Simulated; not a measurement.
# Hf3GeO8: the cell at several levels of theory, part 3 of 3

The system is Hf3GeO8, tetragonal host, a generated structure that needn't be the ground state.

Plane waves. Earlier steps stand in the parts before.

## (4) Relaxing with PBEsol

Start: the result of step 2.

Contents of input.yaml:

```yaml
crystal:
  lattice:
    - [3.5366572488, 0.0, 0.0]
    - [0.0, 7.1110727074, 0.0]
    - [0.0, 0.0, 5.392117721]
  atoms:
    - { symbol: Hf, position: [0.5, 0.0, 0.5174726115] }
    - { symbol: Hf, position: [0.0, 0.7544186559, 0.0014993346] }
    - { symbol: O, position: [0.5, 0.732091256, 0.3309515119] }
    - { symbol: O, position: [0.0, 0.0, 0.2127566695] }
    - { symbol: O, position: [0.0, 0.0, 0.7019317214] }
    - { symbol: O, position: [0.5, 0.7632550489, 0.8205245203] }
    - { symbol: Ge, position: [0.5, 0.5, 0.4799282833] }
    - { symbol: Hf, position: [0.0, 0.2455813441, 0.0014993346] }
    - { symbol: O, position: [0.5, 0.267908744, 0.3309515119] }
    - { symbol: O, position: [0.0, 0.5, 0.1414023104] }
    - { symbol: O, position: [0.0, 0.5, 0.6405576703] }
    - { symbol: O, position: [0.5, 0.2367449511, 0.8205245203] }
kpoints:
  mp_grid: { grid: [6, 4, 4] }
hamiltonian:
  xc: pbesol
scf:
  occupations: { method: fermi_dirac, width: 0.02 }
relax:
  f_tol: 0.005
  cell: {}
output:
  write_density: true
  write_potential: true
  elf: true
  volumetric_format: npy
```

The log of the run:

```text
Engine: dft, x86_64-unknown-linux-gnu
Pseudopotentials: kind: paw
Pseudopotential: Hf, paw, valence charge 26, recommended cutoff 420 eV (normal), Hf.paw
Pseudopotential: O, paw, valence charge 6, recommended cutoff 420 eV (normal), O.paw
Pseudopotential: Ge, paw, valence charge 14, recommended cutoff 420 eV (normal), Ge.paw
Functional definition: PBEsol
  exchange = pbesol_x
  correlation = pbesol_c
Crystal: 12 atoms, lattice volume = 135.609 Å³
Basis set: ecut = 420 eV, 2615 PW (Γ), exchange–correlation on 48×96×80 points (8 copies of the dense FFT grid, shifted against one another)
Bands: 84, of which v1, the nominal top of the filled ones, is band 70 counted from 1 (69 counted from 0)
Symmetry: 4 space group operations
Space group: Pmm2 (ITA 25), of the structure as read, at distance tolerance 5.1e-5 Å
k-points: 36 of 96 (time reversal used)
Non-local potential: Hf, projectors of the file, l = 0: 3, l = 1: 2, l = 2: 2, l = 3: 3
Non-local potential: O, projectors of the file, l = 0: 2, l = 1: 2, l = 2: 1
Non-local potential: Ge, projectors of the file, l = 0: 2, l = 1: 2, l = 2: 3, l = 3: 1
PAW form: soft (Blöchl's): semilocal exchange-correlation on the pseudo side does not see the compensation charge
PAW frozen core: Hf, regenerated for the run's functional, and the local potential with it (the file was generated under x = pbe(κ = 0.804, μ = 0.2195149727645171), c = pbe(β = 0.06672455060314922))
PAW frozen core: O, regenerated for the run's functional, and the local potential with it (the file was generated under x = pbe(κ = 0.804, μ = 0.2195149727645171), c = pbe(β = 0.06672455060314922))
PAW frozen core: Ge, regenerated for the run's functional, and the local potential with it (the file was generated under x = pbe(κ = 0.804, μ = 0.2195149727645171), c = pbe(β = 0.06672455060314922))
PAW one-centre angular grid: Hf, 590 points (default); XC on 64 Gauss nodes
PAW one-centre angular grid: O, 110 points (default); XC on 64 Gauss nodes
PAW one-centre angular grid: Ge, 590 points (default); XC on 64 Gauss nodes
Initial density: superposition of atomic densities (neutral atoms: chi_scale 0, normalization atom), corrected by the library's trained network
Initial wavefunctions: pseudopotential atomic-orbital guess
Functional: x = pbesol(κ = 0.804, μ = 0.12345679012345678), c = pbesol(β = 0.046)
SCF iter   1: F=—  HF=-55549.526409 eV  |F-HF|=—  |Δ(HF+E_count)|=         —  Δρ=1.99e-2  dr2=4.76e-1  ethr=1.77e-3  ⟨swp⟩=6.0  Hψ=9515  notcnv=0  defer=123
preconditioner: auto → Resta (q_TF=auto, 2.743 Å⁻¹)  ε∞=5.1  [insulator: Δε(μ)=1.837 eV  Ē_g=18.247 eV  σ=0.020 eV  W_gap=1.00  n_scr=44 (ndim 8)  ℏωp=36.9 eV  f_vac=0.053  D(μ)=0.00/eV (n_scr^D=0)  ε∞_Penn≈5.1]
SCF iter   2: F=—  HF=-55549.407454 eV  |F-HF|=—  |Δ(HF+E_count)|=   1.19e-1  Δρ=3.97e-3  dr2=1.45e-2  ethr=3.40e-4  ⟨swp⟩=2.0  Hψ=5293  notcnv=0  defer=266
SCF iter   3: F=—  HF=-55549.405490 eV  |F-HF|=—  |Δ(HF+E_count)|=   1.96e-3  Δρ=2.01e-3  dr2=5.36e-3  ethr=1.03e-5  ⟨swp⟩=2.0  Hψ=4644  notcnv=0  defer=266
SCF iter   4: F=—  HF=-55549.405772 eV  |F-HF|=—  |Δ(HF+E_count)|=   2.82e-4  Δρ=1.10e-3  dr2=1.59e-3  ethr=3.83e-6  ⟨swp⟩=2.0  Hψ=5440  notcnv=0  defer=266
SCF iter   5: F=—  HF=-55549.405274 eV  |F-HF|=—  |Δ(HF+E_count)|=   4.98e-4  Δρ=3.23e-4  dr2=1.73e-4  ethr=1.14e-6  ⟨swp⟩=2.0  Hψ=4373  notcnv=0  defer=266
SCF iter   6: F=—  HF=-55549.403847 eV  |F-HF|=—  |Δ(HF+E_count)|=   1.43e-3  Δρ=1.07e-4  dr2=1.96e-5  ethr=1.24e-7  ⟨swp⟩=2.0  Hψ=5277  notcnv=0  defer=266
SCF iter   7: F=—  HF=-55549.404388 eV  |F-HF|=—  |Δ(HF+E_count)|=   5.40e-4  Δρ=4.19e-5  dr2=2.45e-6  ethr=1.40e-8  ⟨swp⟩=2.0  Hψ=4935  notcnv=0  defer=266
SCF iter   8: F=—  HF=-55549.404389 eV  |F-HF|=—  |Δ(HF+E_count)|=   9.87e-7  Δρ=3.07e-5  dr2=1.06e-6  ethr=1.75e-9  ⟨swp⟩=2.0  Hψ=4846  notcnv=0  defer=266
SCF iter   9: F=-55549.404388 eV  HF=-55549.404388 eV  |F-HF|=1.23e-8  |Δ(HF+E_count)|=   2.26e-7  Δρ=6.85e-6  dr2=5.88e-8  ethr=7.14e-11  ⟨swp⟩=7.4  Hψ=22320  notcnv=0
SCF 1 converged in 9 iterations: F = -55549.404388 eV  dr2 = 5.88e-8
relax step   1: F+E_penalty+E_count = -55549.40438841 eV  Δ(F+E_penalty+E_count) = +0.000e0 eV  max|allowed force component| = 8.156e-2 eV/Å  Δτ_max = 0.0000 Å  P = -7.149 GPa  Ω = 135.609 Å³  (9 SCF iters, dr2 threshold 1.00e-7 eV, accepted)
[... from here on, the SCF cycles and remarks between the steps are left out ...]
relax step   2: F+E_penalty+E_count = -55549.53794592 eV  Δ(F+E_penalty+E_count) = -1.336e-1 eV  max|allowed force component| = 3.013e-1 eV/Å  Δτ_max = 0.0369 Å  P = +1.775 GPa  Ω = 129.592 Å³  energy of the carried Pulay correction = +3.044e-2 eV  (8 SCF iters, dr2 threshold 1.20e-6 eV, accepted)
relax step   3: F+E_penalty+E_count = -55549.54470163 eV  Δ(F+E_penalty+E_count) = -6.756e-3 eV  max|allowed force component| = 6.274e-2 eV/Å  Δτ_max = 0.0189 Å  P = +0.186 GPa  Ω = 130.395 Å³  energy of the carried Pulay correction = +2.630e-2 eV  (6 SCF iters, dr2 threshold 1.20e-6 eV, accepted)
relax step   4: F+E_penalty+E_count = -55549.54593644 eV  Δ(F+E_penalty+E_count) = -1.235e-3 eV  max|allowed force component| = 4.013e-2 eV/Å  Δτ_max = 0.0037 Å  P = -0.037 GPa  Ω = 130.397 Å³  energy of the carried Pulay correction = +2.629e-2 eV  (4 SCF iters, dr2 threshold 8.49e-7 eV, accepted)
relax step   5: F+E_penalty+E_count = -55549.54564965 eV  Δ(F+E_penalty+E_count) = +2.868e-4 eV  max|allowed force component| = 1.336e-1 eV/Å  Δτ_max = 0.0082 Å  P = -0.247 GPa  Ω = 130.354 Å³  energy of the carried Pulay correction = +2.651e-2 eV  (7 SCF iters, dr2 threshold 1.01e-7 eV, rejected (line search))
relax step   6: F+E_penalty+E_count = -55549.54708710 eV  Δ(F+E_penalty+E_count) = -1.151e-3 eV  max|allowed force component| = 2.859e-2 eV/Å  Δτ_max = 0.0040 Å  P = -0.024 GPa  Ω = 130.282 Å³  energy of the carried Pulay correction = +2.688e-2 eV  (10 SCF iters, accepted)
relax step   7: F+E_penalty+E_count = -55549.54766012 eV  Δ(F+E_penalty+E_count) = -5.730e-4 eV  max|allowed force component| = 8.303e-3 eV/Å  Δτ_max = 0.0053 Å  P = +0.004 GPa  Ω = 130.204 Å³  energy of the carried Pulay correction = +2.728e-2 eV  (6 SCF iters, dr2 threshold 5.11e-8 eV, accepted)
relax step   8: F+E_penalty+E_count = -55549.54768136 eV  Δ(F+E_penalty+E_count) = -2.124e-5 eV  max|allowed force component| = 3.659e-3 eV/Å  Δτ_max = 0.0010 Å  P = -0.004 GPa  Ω = 130.202 Å³  energy of the carried Pulay correction = +2.729e-2 eV  (6 SCF iters, dr2 threshold 4.31e-9 eV, accepted)
relax step   9: F+E_penalty+E_count = -55549.52519356 eV  Δ(F+E_penalty+E_count) = +2.249e-2 eV  max|allowed force component| = 3.639e-3 eV/Å  Δτ_max = 0.0000 Å  P = -0.302 GPa  Ω = 130.202 Å³  stress off target by 3.38e-1 GPa  SCF on the basis re-selected at this cell (its energy is not comparable with the rows above)  (8 SCF iters)
relax step  10: F+E_penalty+E_count = -55549.52684049 eV  Δ(F+E_penalty+E_count) = -1.647e-3 eV  max|allowed force component| = 1.370e-2 eV/Å  Δτ_max = 0.0024 Å  P = +0.106 GPa  Ω = 129.921 Å³  energy of the carried Pulay correction = +1.454e-3 eV  (6 SCF iters, dr2 threshold 2.85e-7 eV, accepted)
relax step  11: F+E_penalty+E_count = -55549.52661823 eV  Δ(F+E_penalty+E_count) = +2.223e-4 eV  max|allowed force component| = 4.126e-3 eV/Å  Δτ_max = 0.0008 Å  P = +0.006 GPa  Ω = 129.969 Å³  energy of the carried Pulay correction = +1.202e-3 eV  (5 SCF iters, dr2 threshold 4.03e-8 eV, accepted)
relax step  12: F+E_penalty+E_count = -55549.52561510 eV  Δ(F+E_penalty+E_count) = +1.003e-3 eV  max|allowed force component| = 4.134e-3 eV/Å  Δτ_max = 0.0000 Å  P = -0.003 GPa  Ω = 129.969 Å³  stress off target by 1.21e-2 GPa  SCF on the basis re-selected at this cell (its energy is not comparable with the rows above)  (6 SCF iters)
basis re-selected at this cell: Δ(F+E_penalty+E_count) = +1.003e-3 eV, ΔP = -0.009 GPa vs the last step (what re-selecting the basis moved, of the pressure what is left beyond the Pulay correction that the steps carried, after the strain that the cell walked since its last selection, with what the two solves' SCF thresholds leave and, on support functions, any second-order correction that the steps lacked; it is no measure of the basis error at this ecutwfc). This SCF's stress stands 1.21e-2 GPa from its target on what of the cell is left free (relax.cell.stress_tol is 5.00e-2 GPa) and its largest allowed force component is 4.13e-3 eV/Å (relax.f_tol is 5.00e-3 eV/Å): within both
SCF converged after 6 iterations
Free energy (F): -55549.525615 eV
Harris-Foulkes:  -55549.525615 eV  (|F-HF|=7.28e-12)
Internal energy: -55549.525615 eV  (E = F + TS)
E sigma→0 (E₀):  -55549.525615 eV
Fermi energy:    14.499169 eV
--- Per-component energies (eV) ---
  E_band       = -62.146044
  E_kinetic    = 2779.240821
  E_local      = -20988.739734  (includes V_loc(G=0)·N_el)
  E_nonlocal   = -2899.147654
  E_hartree    = 9501.349567
  E_xc         = -1550.484248
  E_vxc        = -1610.700202  (∫ρ·V_xc dr)
  E_paw        = -23625.319147  (= ΣΔE_a)
  E_vpaw       = 3654.481099  (= ΣTr[D̂ρ^β])
  E_aug_tail   = 0.020135  (compensation charges beyond the density's cutoff)
  E_ewald      = -18771.398868
  E_core_change = 4.953514  (= ΣΔE_core)
  E_smearing   = -0.000000  (= −TS)
  E_closure    = 0.000000  (closes the sum)
  Σ components = -55549.525615   (vs F -55549.525615, Δ=0.00e0)
--- Forces (eV/Å), atoms counted from 1 ---
  atom   1  Hf     0.00000000    -0.00000000    -0.00124348
  atom   2  Hf     0.00000000    -0.00113087    -0.00109508
  atom   3  O     -0.00000000     0.00281327     0.00046620
  atom   4  O      0.00000000     0.00000000    -0.00371072
  atom   5  O      0.00000000     0.00000000     0.00363160
  atom   6  O      0.00000000    -0.00076614     0.00074593
  atom   7  Ge     0.00000000    -0.00000000    -0.00065907
  atom   8  Hf     0.00000000     0.00113087    -0.00109508
  atom   9  O      0.00000000    -0.00281327     0.00046620
  atom  10  O      0.00000000     0.00000000    -0.00238578
  atom  11  O      0.00000000     0.00000000     0.00413455
  atom  12  O      0.00000000     0.00076614     0.00074593
  max |Σ_I F_I| component: 1.22e-6 eV/Å
--- Stress (GPa, compression-positive) ---
        0.008824       0.000000      -0.000000
        0.000000      -0.004995       0.000000
       -0.000000       0.000000      -0.012082
  P = ⅓ Tr σ = -0.0028 GPa (-0.028 kbar)
--- Band table (eV; the first three rows and the last of 36) ---
  k-point 0: bands = ["-47.0648", "-46.5404", "-46.5334", "-15.9903", "-15.8204", "-15.7262", "-15.6541", "-15.4151", "-15.4133", "-15.2608", "-15.2538", "-15.2401", "-10.6194", "-10.6170", "-10.5713", "-10.5582", "-10.4088", "-5.2229", "-3.8513", "-3.7606", "-3.0555", "-2.9349", "-2.8872", "-2.7901", "-2.2952", "3.0512", "3.0516", "3.0553", "3.0759", "3.0803", "3.1003", "3.1267", "3.5796", "3.5957", "3.5957", "3.5995", "3.6018", "3.6143", "3.6188", "3.6271", "3.6302", "3.6352", "3.6376", "3.6573", "3.6578", "3.7265", "6.8366", "7.8692", "8.2635", "8.5382", "8.8215", "9.0585", "9.3054", "9.6347", "9.6980", "10.3054", "10.4934", "10.8549", "11.0002", "11.5006", "11.8094", "11.9137", "12.0173", "12.1104", "12.1890", "12.6257", "12.7665", "13.2031", "13.2494", "13.4289", "15.5166", "18.4186", "18.4902", "18.8033", "19.1940", "19.3940", "19.6109", "19.7720", "20.5963", "21.2397", "21.3399", "21.5651", "22.0170", "22.6842"]
[... 3 lines left out ...]
--- Relaxed structure (10 steps of the walk, 9 accepted, 2 SCFs on fresh bases) ---
  F+E_penalty+E_count = -55549.52561510 eV   max|allowed force component| = 4.134e-3 eV/Å   (the final SCF, on the basis selected at the relaxed cell)
  cell:  # Å, volume = 129.9695 Å³
    - [3.496614814055208, 0.0, 0.0]
    - [0.0, 7.040029785197322, 0.0]
    - [0.0, 0.0, 5.279818622829927]
  atoms:
    - { symbol: Hf, position: [0.5, -6.352781412742239e-22, 0.5161579289953057] }
    - { symbol: Hf, position: [7.090653985780193e-38, 0.7534995753985314, 0.0016966639744921974] }
    - { symbol: O, position: [0.5, 0.7323330233331591, 0.32622740107520176] }
    - { symbol: O, position: [7.090653985780193e-38, -6.352781412742239e-22, 0.215942829435225] }
    - { symbol: O, position: [7.090653985780193e-38, -6.352781412742239e-22, 0.7073644249178129] }
    - { symbol: O, position: [0.5, 0.7594281163086202, 0.8141654362628763] }
    - { symbol: Ge, position: [0.5, 0.49999999999999994, 0.48180789836042764] }
    - { symbol: Hf, position: [7.090653985780193e-38, 0.24650042460146865, 0.0016966639744921974] }
    - { symbol: O, position: [0.5, 0.26766697666684097, 0.32622740107520176] }
    - { symbol: O, position: [7.090653985780193e-38, 0.49999999999999994, 0.14953379429842037] }
    - { symbol: O, position: [7.090653985780193e-38, 0.49999999999999994, 0.6450141213676678] }
    - { symbol: O, position: [0.5, 0.2405718836913798, 0.8141654362628763] }
```

It took 86 s on 1 × NVIDIA H100 80GB HBM3 with 2 threads of AMD EPYC 7R13 (Zen 3), shared host; peak host memory 1.3 GiB.

The path of the relaxation:

| step | energy change (meV/atom) | largest force (eV/Å) | pressure (GPa) | volume (Å³/atom) |
| --- | --- | --- | --- | --- |
| 1 | 0.0 | 0.0816 | -7.15 | 11.301 |
| 2 | -11.1 | 0.3013 | 1.78 | 10.799 |
| 3 | -11.7 | 0.0627 | 0.19 | 10.866 |
| 4 | -11.8 | 0.0401 | -0.04 | 10.866 |
| 5* | -11.8 | 0.1336 | -0.25 | 10.863 |
| 6 | -11.9 | 0.0286 | -0.02 | 10.857 |
| 7 | -11.9 | 0.0083 | 0.00 | 10.850 |
| 8 | -11.9 | 0.0037 | 0.00 | 10.850 |
| 9 | -10.1 | 0.0036 | -0.30 | 10.850 |
| 10 | -10.2 | 0.0137 | 0.11 | 10.827 |
| 11 | -10.2 | 0.0041 | 0.01 | 10.831 |
| 12 | -10.1 | 0.0041 | 0.00 | 10.831 |

A star marks a trial step that the optimiser took back.

Steps 9, 12 solve the same cell on a plane-wave basis chosen anew, so the energy can jump there without a move.

The table lists every geometry solved, with passes on a fresh basis, whose energies don't compare exactly with the rows above.

```
                       before   after   change
                a (Å)   3.537   3.497  -1.13 %
                b (Å)   7.111   7.040  -1.00 %
                c (Å)   5.392   5.280  -2.08 %
     volume (Å³/atom)  11.301  10.831  -4.16 %
shortest distance (Å)   1.836   1.830  -0.28 %
          space group    Pmm2    Pmm2     same
```

Density in a lattice plane of the grid's cell (edges 7.04 and 5.28 Å, at 0.500 of the third edge), which holds Hf and O and Ge.

Ten even steps from ' ' (0.02 e/Å³) to '@' (47.02 e/Å³):
```
                                                
          ....                      ....        
          ....                      ....        
                                                
..                                              
++--..                  ..                  ..--
##==..                ==@@==                ..==
--::                  ::++::                  ::
            ....                  ....          
            ....                  ....          
                                                
                                                
                                                
                                                
```
Columns run along the first of these edges and rows up along the second, over one cell in 24 and 14 even steps from the bottom left corner. Atoms in the plane (fractional): Hf at (1.00, 0.52), O at (0.73, 0.33), O at (0.76, 0.81), Ge at (0.50, 0.48), O at (0.27, 0.33), O at (0.24, 0.81).

ELF in the same plane.

Ten even steps from '0' (0.01) to '9' (0.85):
```
003789998510001589998730
014896589720002798569841
003896489720002798469830
111599998411111489999511
874136652112221125663147
999400111221012211100499
899414554310001345541499
997259988620002688995279
541399558842124885599314
000388669842124896688300
000268999520002599986200
000024664200000246642000
000000000000000000000000
001355543100000134555310
```
Columns run along the first of these edges and rows up along the second, over one cell in 24 and 14 even steps from the bottom left corner. Atoms in the plane (fractional): Hf at (1.00, 0.52), O at (0.73, 0.33), O at (0.76, 0.81), Ge at (0.50, 0.48), O at (0.27, 0.33), O at (0.24, 0.81).

Both are smooth fields of the valence electrons: close to the nuclei they are not physical.

The highest ELF values outside the cores: 0.88 in the shell around O, 0.7 Å from O.

## (5) The cells side by side

The summary covers parts 1 to 3.

| level | a (Å) | b (Å) | c (Å) | volume (Å³/atom) | space group | SCF geometries |
| --- | --- | --- | --- | --- | --- | --- |
| PBE | 3.537 | 7.111 | 5.392 | 11.301 | Pmm2 | 20 |
| r2SCAN | 3.498 | 7.052 | 5.332 | 10.962 | Pmm2 | 10 |
| PBEsol | 3.497 | 7.040 | 5.280 | 10.831 | Pmm2 | 12 |

From the start to the first minimum the volume moved by +16.1 %. The volume runs from PBEsol (least) to PBE (most), a spread of 4.3 %, or 1.4 % in length if all axes shared it alike. The meshes differ: PBE 6×4×6, r2SCAN 6×4×4, PBEsol 6×4×4.
